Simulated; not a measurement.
# Te2Os: one candidate structure

Where does Te2Os go from the start given, AlB2 type (P6/mmm, No. 191)?

Computed with an electronic-structure code (DFT PBE, scalar-relativistic, plane waves, PAW, unless a step's input says otherwise).

## (1) The starting structure

Symmetry: P6/mmm, No. 191, hexagonal system. Conventional cell: a = 4.061 Å, b = 4.061 Å, c = 4.384 Å, α = 90.00°, β = 90.00°, γ = 120.00°. Te (site symmetry -6m2) is surrounded by 3 Te at 2.34 Å and 6 Os at 3.21 Å. Os (site symmetry 6/mmm) is surrounded by 12 Te at 3.21 Å.

As a file:

```
Te Os
1.0
     4.06059    0.00000    0.00000
    -2.03029    3.51657    0.00000
     0.00000    0.00000    4.38436
Te Os
2 1
Direct
  0.33333 0.66667 0.50000
  0.66667 0.33333 0.50000
  0.00000 0.00000 0.00000
```

This is candidate A: AlB2 type (P6/mmm, No. 191).

## (2) Quick check of gap, pressure and forces (candidate A)

Contents of input.yaml:

```yaml
crystal:
  lattice:
    - [4.06058955, 0.0, 0.0]
    - [-2.030294775, 3.5165737046, 0.0]
    - [0.0, 0.0, 4.3843574875]
  atoms:
    - { symbol: Te, position: [0.3333333333, 0.6666666667, 0.5] }
    - { symbol: Te, position: [0.6666666667, 0.3333333333, 0.5] }
    - { symbol: Os, position: [0.0, 0.0, 0.0] }
basis:
  ecutwfc: 420
kpoints:
  mp_grid: { grid: [6, 6, 4] }
hamiltonian:
  xc: pbe
scf:
  occupations: { method: gaussian, width: 0.1 }
  lower_state_search: "off"
output:
  forces: true
  stress: true
  eigenvalues: true
```

The run is started by

```
$ dft run input.yaml --threads 1 --pin off --max-ram 2560MiB --backend cpu --events-out ev --progress --plain --runs-dir out
```

The program printed, shortened:

```text
Warning: RAYON_NUM_THREADS=1 ignored (pool sized by the plan → 1); use --threads N
[...]
Pseudopotentials: kind: paw
Pseudopotential: Te, paw, valence charge 16, recommended cutoff 420 eV (normal), Te.paw
Pseudopotential: Os, paw, valence charge 16, recommended cutoff 420 eV (normal), Os.paw
Functional definition: PBE
[...]
Crystal: 3 atoms, lattice volume = 62.606 Å³
Basis set: ecut = 420 eV, 1215 PW (Γ), exchange–correlation on 60×60×60 points (8 copies of the dense FFT grid, shifted against one another)
Bands: 29, of which v1, the nominal top of the filled ones, is band 24 counted from 1 (23 counted from 0)
Symmetry: 24 space group operations
Space group: P6/mmm (ITA 191), of the structure as read, at distance tolerance 4.0e-5 Å
[...]
SCF iter   6: F=-25332.405551 eV  HF=-25332.405551 eV  |F-HF|=3.71e-10  |Δ(HF+E_count)|=   1.07e-8  Δρ=7.55e-6  dr2=3.63e-8  ethr=2.08e-10  ⟨swp⟩=8.3  Hψ=2800  notcnv=0
[...]
SCF converged after 6 iterations
Free energy (F): -25332.405551 eV
[...]
E sigma→0 (E₀):  -25332.395847 eV
Entropy (-TS):   -0.019409 eV (-6.470 meV/atom)
Fermi energy:    16.916650 eV
[...]
--- Forces (eV/Å), atoms counted from 1 ---
  atom   1  Te     0.00000000    -0.00000000     0.00000000
  atom   2  Te     0.00000000     0.00000000    -0.00000000
  atom   3  Os    -0.00000000     0.00000000     0.00000000
[...]
--- Stress (GPa, compression-positive) ---
       83.618957       0.000000       0.000000
       -0.000000      83.618957       0.000000
        0.000000       0.000000     -16.831293
  P = ⅓ Tr σ = 50.1355 GPa (501.355 kbar)
--- Band table (eV; the first three rows and the last of 21) ---
[...]
```

Wall time 1.8 s (1 thread of Arm Neoverse V2, shared host); peak memory 0.33 GiB.

The probe gives pressure 50.1 GPa, largest force 0.00 eV/Å, gap on this mesh none (metal). Stress or forces are large, so a loose relaxation on a coarse mesh comes first.

(Continued in part 2 of 4.)
